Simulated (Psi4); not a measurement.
# SCS-MP2/def2-SVPD (density fitting, core potential) run of H4Pb (PbH4)

Aim: the energy change on altering one bond length of H4Pb (PbH4) at SCS-MP2/def2-SVPD (density fitting, core potential), from 2 runs. 

Program for the calculation: Psi4 1.11.

## Step 1: The molecule

The species is H4Pb (5 atoms), typed as a singlet with charge 0. SMILES: `[H][Pb]([H])([H])[H]`. Geometry: a GFN2-xTB relaxation, a rough one for these elements and not checked as a minimum.

Bond lengths: Pb1–H2 1.721 Å, Pb1–H3 1.721 Å, Pb1–H4 1.721 Å, Pb1–H5 1.720 Å. Angles: H2–Pb1–H3 109.4°, H2–Pb1–H4 109.5°, H2–Pb1–H5 109.5°, H3–Pb1–H4 109.4°, H3–Pb1–H5 109.4°, H4–Pb1–H5 109.5°.

## Step 2: The energy at SCS-MP2/def2-SVPD (density fitting, core potential)

input.inp

```
memory 1600 MB

molecule system {
  0 1
  Pb    -0.000850     0.000120     0.000170
  H      0.011330    -0.018310     1.720940
  H      1.618300     0.010410    -0.583450
  H     -0.818470     1.409030    -0.554090
  H     -0.810310    -1.401250    -0.583580
  units angstrom
  no_reorient
  no_com
}

set {
  basis def2-SVPD
  reference rhf
  num_frozen_docc 4
  mp2_type df
}

e = energy("scs-mp2")
```

Command:

```
$ psi4 -i input.inp -o input.out -n 1
```

input.out (excerpt; [...] marks lines left out):

```text
[...]
    !!!  WARNING: ECP capability is in beta. Please check occupations closely.  !!!
[...]
  Running in c1 symmetry.
[...]
  Nuclear repulsion =   28.191665919950140
[...]
  Multiplicity = 1
[...]
  Nalpha       = 13
  Nbeta        = 13
[...]
   @RHF iter   1:  -194.01499388779968   -1.43331e+00   4.66608e-03 ADIIS/DIIS
[...]
   @RHF iter   9:  -194.06500957933736   -1.33582e-12   2.45233e-09 DIIS
[...]
	SCS-MP2 Total Energy (a.u.)        :  -194.21813084371666
	SOS-MP2 Total Energy (a.u.)        :  -194.20873972728162
	SCSN-MP2 Total Energy (a.u.)       :  -194.11459467411424
[...]
	SOS-PI-MP2 Total Energy (a.u.)     :  -194.23269475193899
[...]
	MP2 Total Energy (a.u.)            :  -194.21295805192929
[...]
```

Run time: 2.5 s. Hardware: 1 thread of Intel Xeon Platinum 8488C (Sapphire Rapids), shared host; peak memory 0.25 GiB.

## Step 3: The distorted shape, same level

input.inp

```
memory 1600 mb

molecule mol {
  0 1
  Pb     0.816791    -1.408825     0.554444
  H      0.828971    -1.427255     2.275214
  H      2.435941    -1.398535    -0.029176
  H     -0.818470     1.409030    -0.554090
  H      0.007331    -2.810195    -0.029306
  units angstrom
  no_reorient
  no_com
}

set basis def2-SVPD
set reference rhf
set num_frozen_docc 4
set mp2_type df

e_tot, wfn = energy("scs-mp2", return_wfn=True)
```

Command:

```
$ psi4 -n 1 input.inp input.out
```

input.out (excerpt; [...] marks lines left out):

```text
[...]
    !!!  WARNING: ECP capability is in beta. Please check occupations closely.  !!!
[...]
  Running in c1 symmetry.
[...]
  Nuclear repulsion =   24.610361296650620
[...]
  Multiplicity = 1
[...]
  Nalpha       = 13
  Nbeta        = 13
[...]
   @RHF iter   2:  -193.82138241561307   -1.42957e-01   5.26509e-03 DIIS/ADIIS
[...]
   @RHF iter  10:  -193.91613721898898   -2.55795e-12   3.15397e-09 DIIS
[...]
	SCS-MP2 Total Energy (a.u.)        :  -194.08958957716195
	SOS-MP2 Total Energy (a.u.)        :  -194.08099159854643
	SCSN-MP2 Total Energy (a.u.)       :  -193.96153454607878
[...]
	SOS-PI-MP2 Total Energy (a.u.)     :  -194.10846732847267
[...]
	MP2 Total Energy (a.u.)            :  -194.07930980446667
[...]
```

Run time: 2.4 s. Hardware: 1 thread of Intel Xeon Platinum 8488C (Sapphire Rapids), shared host; peak memory 0.25 GiB.

## Step 4: Outcome

Level: SCS-MP2/def2-SVPD (density fitting, core potential), 4 core orbitals frozen.

```
                                                          quantity          value
                                         first shape: total energy  -194.21813 Eh
                  first shape: HOMO energy (Hartree–Fock orbitals)      -11.79 eV
                  first shape: LUMO energy (Hartree–Fock orbitals)        1.56 eV
                first shape: HOMO–LUMO gap (Hartree–Fock orbitals)       13.35 eV
          first shape: correlation energy (4 core orbitals frozen)     -153.1 mEh
                                     distorted shape: total energy  -194.08959 Eh
              distorted shape: HOMO energy (Hartree–Fock orbitals)       -7.79 eV
              distorted shape: LUMO energy (Hartree–Fock orbitals)       -1.28 eV
            distorted shape: HOMO–LUMO gap (Hartree–Fock orbitals)        6.51 eV
      distorted shape: correlation energy (4 core orbitals frozen)     -173.5 mEh
energy change with the Pb1–H4 bond stretched from 1.721 to 3.441 Å       3.498 eV
```

What this shows: One bond (distorted shape) is far stretched, which a spin-restricted single reference describes badly; perturbation theory on it can break down and give far too much correlation. With the Pb1–H4 bond stretched from 1.721 to 3.441 Å the energy rises by 3.50 eV (337 kJ/mol). The first shape isn't relaxed at this level, so the change isn't measured from a minimum. A restricted reference can't describe the breaking bond well at this length.
